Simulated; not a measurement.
**GeP− (triplet): geometry optimisation**

Method: UKS PBE0/def2-TZVPD; program: unnamed code, Gaussian basis.

### 1 The system as given

2 atoms, charge -1, spin multiplicity 3.

Atoms are counted from 1 here; the program's logs count them from 0.

Bond lengths: Ge1–P2 2.111 Å.

The start is set by covalent radii. Sticks and bond lists go by distance. No spin-orbit coupling is included. 

### 2 Relaxation

in.yaml

```yaml
crystal:
  periodic: [false, false, false]
  atoms:
    - {symbol: Ge, position_ang: [0.000000, 0.000000, 0.000000]}
    - {symbol: P, position_ang: [0.000000, 0.000000, 2.111100]}
basis:
  gaussian: {orbitals: def2-TZVPD}
total_charge: -1
magnetization: {spin_polarized: true, initial_magnetization: 2}
hamiltonian: {xc: pbe0}
relax: {f_tol: 0.004, max_steps: 80}
```

Started as:

```bash
$ dft run in.yaml --threads 1 --pin off --events-out ev --progress --plain --max-ram 2176MiB
```

Q: Estimate wall time and peak memory on 1 thread of Arm Neoverse V1, shared host.

About 49 s, with a peak of 0.29 GiB.
